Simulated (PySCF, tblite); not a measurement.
# Si₃₈N₄H₃₈: electronic excitations, NMR shifts, part 2 of 2

tblite 0.8.0 and PySCF 2.14.0. Atoms count from 0. The steps go on from the part before.

### Step 4. NMR shifts: GIAO KT3/pcSseg-1

What the job is given:

```
{"job": {"kind": "nmr", "xc": "KT3", "basis": "pcSseg-1", "pop": false}, "charge": 0, "multiplicity": 1}
Si    -3.301973     0.975846    -3.277250
Si    -0.637894    -1.967406    -3.351725
Si    -0.743776     0.688948    -6.159274
Si    -0.622151     0.614796     4.792254
Si    -2.027976    -0.693223     3.436358
Si    -3.297700     0.461268     1.841663
Si    -0.694872    -2.209795     2.209611
Si    -3.297436    -1.841734    -0.461730
Si    -0.606643     0.739027    -0.738644
Si    -2.082278    -0.616918    -2.049295
Si    -2.027545    -3.436411     0.692537
Si    -0.620980    -4.791337    -0.615375
Si    -0.711332     3.572066    -3.571637
Si    -2.034915     2.136540    -4.865196
Si    -0.638926     3.351911     1.968257
Si    -3.302080     3.277373    -0.975356
Si    -0.744785     6.159862    -0.687776
Si    -2.035061     4.866136    -2.135475
Si    -2.082590     2.049388     0.617423
Si     2.028073     0.693418    -3.435930
Si     0.622770    -0.614673    -4.791358
Si     2.035096    -2.136632     4.866028
Si     3.302283    -0.975619     3.278355
Si     0.711728    -3.572074     3.572254
Si     0.743471    -0.688945     6.160084
Si     2.082793     0.617309     2.050239
Si     2.083153    -2.048752    -0.616425
Si     3.298420    -0.461268    -1.840762
Si     3.303161    -3.277328     0.976517
Si     0.639435    -3.351829    -1.967461
Si     0.607483    -0.738721     0.739462
Si     2.035998    -4.865791     2.136373
Si     0.745846    -6.159531     0.687991
Si     0.638241     1.967577     3.352594
Si     2.027994     3.436838    -0.691647
Si     3.297737     1.841865     0.462860
Si     0.695356     2.210011    -2.209108
Si     0.621806     4.791647     0.615964
N     -3.954115     2.129961    -2.129748
H     -4.918521     1.928613    -1.928727
N     -3.946852    -0.665375     0.665034
H     -4.951393    -0.676178     0.675446
N      3.947407     0.665777    -0.664165
H      4.951965     0.677682    -0.675324
N      3.954789    -2.129460     2.130756
H      4.918610    -1.926353     1.928708
H     -4.544698     0.434397    -3.877356
H     -1.486084    -2.834947    -4.204253
H     -1.570223    -0.153243    -7.042959
H      0.047849     1.473282    -7.121887
H     -1.459333     1.494605     5.641097
H     -2.900183    -1.480211     4.342150
H     -4.548427     1.027049     2.407558
H     -4.547977    -2.407906    -1.027763
H     -2.899560    -4.342779     1.479041
H     -1.457310    -5.640693    -1.495464
H      0.177824     4.412439    -4.411312
H     -2.887197     2.940272    -5.773279
H     -1.487823     4.204253     2.835586
H     -4.545109     3.877262    -0.434020
H     -1.571526     7.043234     0.154320
H      0.046779     7.122725    -1.471617
H     -2.887680     5.773837    -2.939759
H      2.900895     1.480154    -4.341759
H      1.459545    -1.494540    -5.640496
H      2.887377    -2.940674     5.774345
H      4.544914    -0.434162     3.879116
H     -0.177616    -4.412611     4.411453
H     -0.048059    -1.473461     7.122362
H      1.570035     0.152674     7.044247
H      4.549484    -1.026540    -2.406914
H      4.546396    -3.876753     0.435079
H      1.488621    -4.203826    -2.835000
H      2.888541    -5.773661     2.940429
H     -0.045411    -7.122880     1.471896
H      1.572914    -7.042391    -0.154410
H      1.486668     2.835149     4.205495
H      2.900166     4.342940    -1.478586
H      4.548354     2.408233     1.028628
H      1.458233     5.641071     1.496038
```

Method: GIAO KT3/pcSseg-1 NMR shielding, non-relativistic, gas phase.

Standard output:

```text
start: PBE on a coarse grid of 82863 points
cycle   1  E = -11236.7113024762  dE =  4.264e+00  |g| = 1.166e+00  |ddm| = 1.049e+01
cycle   2  E = -11234.8283628165  dE =  1.883e+00  |g| = 2.891e+00  |ddm| = 9.510e+00
cycle   3  E = -11236.9074777197  dE = -2.079e+00  |g| = 4.914e-01  |ddm| = 9.212e+00
cycle   4  E = -11236.9751059159  dE = -6.763e-02  |g| = 2.522e-01  |ddm| = 1.992e+00
cycle   5  E = -11236.9994278884  dE = -2.432e-02  |g| = 7.725e-02  |ddm| = 7.816e-01
cycle   6  E = -11237.0010831789  dE = -1.655e-03  |g| = 3.600e-02  |ddm| = 2.357e-01
cycle   7  E = -11237.0015181286  dE = -4.349e-04  |g| = 1.141e-02  |ddm| = 1.078e-01
cycle   8  E = -11237.0015597049  dE = -4.158e-05  |g| = 3.288e-03  |ddm| = 3.326e-02
final grid: 616225 points
cycle   9  E = -11334.4947557061  dE = -2.104e-01  |g| = 7.482e-01  |ddm| = 2.234e+00
cycle  10  E = -11334.5061991019  dE = -1.144e-02  |g| = 4.057e-01  |ddm| = 1.320e+00
cycle  11  E = -11334.5026853508  dE =  3.514e-03  |g| = 2.950e-01  |ddm| = 1.146e+00
cycle  12  E = -11334.5258505296  dE = -2.317e-02  |g| = 2.031e-02  |ddm| = 6.136e-01
cycle  13  E = -11334.5260006512  dE = -1.501e-04  |g| = 7.030e-03  |ddm| = 6.416e-02
cycle  14  E = -11334.5260164228  dE = -1.577e-05  |g| = 3.327e-03  |ddm| = 2.543e-02
cycle  15  E = -11334.5260188526  dE = -2.430e-06  |g| = 1.813e-03  |ddm| = 1.194e-02
cycle  16  E = -11334.5260266657  dE = -7.813e-06  |g| = 5.100e-04  |ddm| = 5.265e-03
cycle  17  E = -11334.5260236034  dE =  3.062e-06  |g| = 1.598e-04  |ddm| = 1.650e-03
cycle  18  E = -11334.5260227981  dE =  8.053e-07  |g| = 4.093e-05  |ddm| = 4.912e-04
converged SCF energy = -11334.5260227981

GIAO shielding tensors (ppm)
atom      isotropic    diamagn.    paramagn.     s11        s22        s33       span
  0 Si     391.530     880.096    -488.566    332.205    396.388    445.995    113.790
  1 Si     471.112     879.820    -408.708    450.922    478.730    483.685     32.763
  2 Si     463.700     883.332    -419.632    441.397    458.944    490.759     49.362
  3 Si     473.075     882.603    -409.528    462.344    473.414    483.465     21.121
  4 Si     467.685     880.703    -413.018    444.203    467.813    491.040     46.837
  5 Si     393.770     878.653    -484.883    330.481    399.786    451.042    120.560
  6 Si     447.942     878.764    -430.823    410.556    446.007    487.262     76.706
  7 Si     393.771     878.655    -484.884    330.498    399.751    451.066    120.568
  8 Si     446.790     872.230    -425.439    398.070    453.319    488.983     90.913
  9 Si     477.986     880.049    -402.062    446.433    489.629    497.896     51.463
 10 Si     467.706     880.703    -412.997    444.224    467.857    491.039     46.815
 11 Si     473.096     882.599    -409.503    462.361    473.424    483.503     21.142
 12 Si     448.653     883.299    -434.646    431.899    432.639    481.421     49.521
 13 Si     476.685     883.475    -406.789    453.062    469.826    507.168     54.106
 14 Si     471.129     879.821    -408.692    450.969    478.702    483.716     32.748
 15 Si     391.515     880.091    -488.576    332.167    396.398    445.980    113.814
 16 Si     463.717     883.333    -419.617    441.393    458.959    490.798     49.406
 17 Si     476.637     883.474    -406.837    452.995    469.744    507.172     54.177
 18 Si     477.995     880.049    -402.054    446.410    489.687    497.888     51.478
 19 Si     467.645     880.703    -413.058    444.176    467.771    490.988     46.812
 20 Si     473.053     882.603    -409.550    462.333    473.379    483.446     21.113
 21 Si     476.647     883.473    -406.826    453.029    469.811    507.101     54.072
 22 Si     391.512     880.096    -488.583    332.241    396.315    445.980    113.739
 23 Si     448.639     883.302    -434.663    431.916    432.559    481.440     49.524
 24 Si     463.723     883.330    -419.608    441.395    458.971    490.801     49.407
 25 Si     477.993     880.053    -402.060    446.435    489.669    497.873     51.438
 26 Si     477.927     880.048    -402.121    446.384    489.583    497.813     51.429
 27 Si     393.721     878.656    -484.936    330.425    399.759    450.978    120.553
 28 Si     391.465     880.099    -488.634    332.135    396.356    445.904    113.769
 29 Si     471.106     879.826    -408.721    450.991    478.635    483.692     32.701
 30 Si     446.763     872.232    -425.469    398.043    453.295    488.952     90.909
 31 Si     476.636     883.474    -406.838    453.026    469.758    507.124     54.098
 32 Si     463.691     883.331    -419.640    441.386    458.939    490.749     49.363
 33 Si     471.135     879.817    -408.682    450.958    478.740    483.706     32.749
 34 Si     467.668     880.703    -413.035    444.213    467.800    490.989     46.776
 35 Si     393.768     878.654    -484.886    330.490    399.744    451.069    120.579
 36 Si     447.915     878.761    -430.847    410.504    446.036    487.204     76.699
 37 Si     473.074     882.597    -409.524    462.323    473.389    483.508     21.185
 38 N      241.337     321.716     -80.379    199.708    239.834    284.468     84.761
 39 H       31.204      27.548       3.656     22.944     28.390     42.278     19.335
 40 N      246.005     317.933     -71.927    213.641    237.176    287.200     73.559
 41 H       31.016      26.244       4.773     22.252     27.702     43.095     20.843
 42 N      245.972     317.929     -71.957    213.640    237.144    287.132     73.492
 43 H       31.014      26.243       4.771     22.249     27.700     43.093     20.844
 44 N      241.245     321.742     -80.498    199.551    239.835    284.349     84.798
 45 H       31.204      27.560       3.644     22.950     28.394     42.268     19.317
 46 H       25.812      29.556      -3.744     22.737     24.065     30.634      7.896
 47 H       27.854      32.214      -4.360     23.601     25.974     33.987     10.386
 48 H       27.845      30.243      -2.397     24.107     24.693     34.737     10.630
 49 H       27.690      30.579      -2.889     24.222     24.444     34.403     10.181
 50 H       27.725      31.373      -3.648     23.230     25.302     34.644     11.414
 51 H       27.248      32.473      -5.225     23.667     24.594     33.484      9.818
 52 H       25.783      30.075      -4.292     22.810     24.072     30.466      7.656
 53 H       25.782      30.077      -4.295     22.810     24.072     30.466      7.656
 54 H       27.249      32.473      -5.224     23.667     24.594     33.485      9.818
 55 H       27.725      31.372      -3.646     23.231     25.301     34.644     11.414
 56 H       26.926      33.501      -6.575     23.423     24.328     33.028      9.605
 57 H       27.538      31.449      -3.911     22.650     24.766     35.197     12.546
 58 H       27.852      32.212      -4.360     23.599     25.971     33.985     10.386
 59 H       25.810      29.553      -3.742     22.736     24.064     30.631      7.895
 60 H       27.846      30.243      -2.397     24.108     24.693     34.738     10.631
 61 H       27.691      30.580      -2.888     24.223     24.445     34.406     10.183
 62 H       27.535      31.447      -3.912     22.648     24.765     35.192     12.544
 63 H       27.245      32.473      -5.228     23.664     24.592     33.480      9.816
 64 H       27.725      31.377      -3.651     23.231     25.301     34.644     11.413
 65 H       27.533      31.443      -3.909     22.647     24.761     35.191     12.545
 66 H       25.809      29.548      -3.738     22.733     24.062     30.633      7.900
 67 H       26.927      33.501      -6.574     23.425     24.328     33.028      9.604
 68 H       27.692      30.578      -2.887     24.224     24.445     34.406     10.182
 69 H       27.844      30.239      -2.394     24.105     24.690     34.738     10.633
 70 H       25.781      30.079      -4.298     22.807     24.071     30.465      7.658
 71 H       25.810      29.553      -3.743     22.734     24.062     30.633      7.899
 72 H       27.851      32.216      -4.365     23.599     25.971     33.983     10.384
 73 H       27.535      31.446      -3.911     22.648     24.763     35.194     12.546
 74 H       27.688      30.576      -2.888     24.220     24.442     34.403     10.183
 75 H       27.845      30.241      -2.396     24.106     24.692     34.737     10.630
 76 H       27.850      32.207      -4.357     23.597     25.969     33.983     10.386
 77 H       27.246      32.472      -5.226     23.666     24.592     33.482      9.816
 78 H       25.782      30.075      -4.294     22.808     24.072     30.465      7.657
 79 H       27.725      31.370      -3.646     23.231     25.300     34.643     11.413
```

Wall time 85 s (8 threads of Arm Neoverse V2, shared host); peak memory 5.1 GiB.

Shifts follow as δ = σ(reference) − σ, with reference shieldings (ppm) from runs at the same level and on the same kind of geometry: 1H TMS 31.76, 29Si TMS 361.7, 15N NH3 264.4. The references are single molecules in the gas phase, so shifts against H2O, NH3, PH3, H3PO4 or CFCl3 are not on the usual liquid scales and can be off by tens of ppm. Atoms listed in one row are averaged.

```
                 atoms                              environment  σ (ppm)  δ (ppm)
    H52, H53, H70, H78  hydrogen on a silicon bonded to N, 2 Si    25.78     5.98
    H46, H59, H66, H71  hydrogen on a silicon bonded to N, 2 Si    25.81     5.95
              H56, H67     hydrogen on a silicon bonded to 3 Si    26.93     4.83
    H51, H54, H63, H77     hydrogen on a silicon bonded to 3 Si    27.25     4.51
    H57, H62, H65, H73     hydrogen on a silicon bonded to 3 Si    27.54     4.22
    H49, H61, H68, H74     hydrogen on a silicon bonded to 2 Si    27.69     4.07
    H50, H55, H64, H79     hydrogen on a silicon bonded to 3 Si    27.73     4.03
    H48, H60, H69, H75     hydrogen on a silicon bonded to 2 Si    27.85     3.91
    H47, H58, H72, H76     hydrogen on a silicon bonded to 3 Si    27.85     3.91
              H41, H43    hydrogen on a nitrogen bonded to 2 Si    31.02     0.74
              H39, H45    hydrogen on a nitrogen bonded to 2 Si    31.20     0.56
 Si0, Si15, Si22, Si28             silicon bonded to N, 2 Si, H    391.5    -29.8
  Si5, Si7, Si27, Si35             silicon bonded to N, 2 Si, H    393.8    -32.1
             Si8, Si30                   silicon bonded to 4 Si    446.8    -85.1
             Si6, Si36                   silicon bonded to 4 Si    447.9    -86.3
            Si12, Si23                silicon bonded to 3 Si, H    448.6    -87.0
 Si2, Si16, Si24, Si32              silicon bonded to 2 Si, 2 H    463.7   -102.0
 Si4, Si10, Si19, Si34                silicon bonded to 3 Si, H    467.7   -106.0
 Si1, Si14, Si29, Si33                silicon bonded to 3 Si, H    471.1   -109.5
 Si3, Si11, Si20, Si37                silicon bonded to 3 Si, H    473.1   -111.4
Si13, Si17, Si21, Si31                silicon bonded to 3 Si, H    476.7   -115.0
 Si9, Si18, Si25, Si26                   silicon bonded to 4 Si    478.0   -116.3
              N38, N44               nitrogen bonded to 2 Si, H    241.3     23.1
              N40, N42               nitrogen bonded to 2 Si, H    246.0     18.4
```

Ring of atoms Si0, Si1, Si2, Si9, Si13, Si20: NICS(0) -1.4, NICS(1) -1.1, NICS(1)zz 2.1 ppm (means of both faces).

Ring of atoms Si0, Si8, Si9, Si12, Si13, Si36: NICS(0) -0.1, NICS(1) 0.1, NICS(1)zz 1.3 ppm (means of both faces).

Ring of atoms Si0, Si8, Si9, Si15, Si18, N38: NICS(0) 1.3, NICS(1) 0.9, NICS(1)zz 3.9 ppm (means of both faces).

### Step 5. Results

What follows sums up all 2 parts.

| quantity | value |
| --- | --- |
| lowest singlet (PBE/6-31G*) | 2.35 eV (527 nm), f = 0.001 |
| lowest triplet | 2.29 eV |
| 1H shifts against TMS (KT3/pcSseg-1, means over atoms taken as alike) | 5.98, 5.95, 4.83, 4.51, 4.22, 4.07, 4.03, 3.91, 3.91, 0.74, 0.56 ppm |
| 29Si shifts against TMS (KT3/pcSseg-1, means over atoms taken as alike) | -29.8, -32.1, -85.1, -86.3, -87.0, -102.0, -106.0, -109.5, -111.4, -115.0, -116.3 ppm |
| 15N shifts against NH3 (KT3/pcSseg-1, means over atoms taken as alike) | 23.1, 18.4 ppm |

What this shows: The lowest singlet, at 2.35 eV, is HOMO→LUMO 1.00 and is dark. The lowest triplet lies 0.06 eV below the lowest singlet (triplets in Tamm-Dancoff, singlets in full TDDFT). At KT3/pcSseg-1: The widest tensor belongs to Si5, Si7, Si27, Si35: span 121 ppm, with a paramagnetic part of -485 ppm.
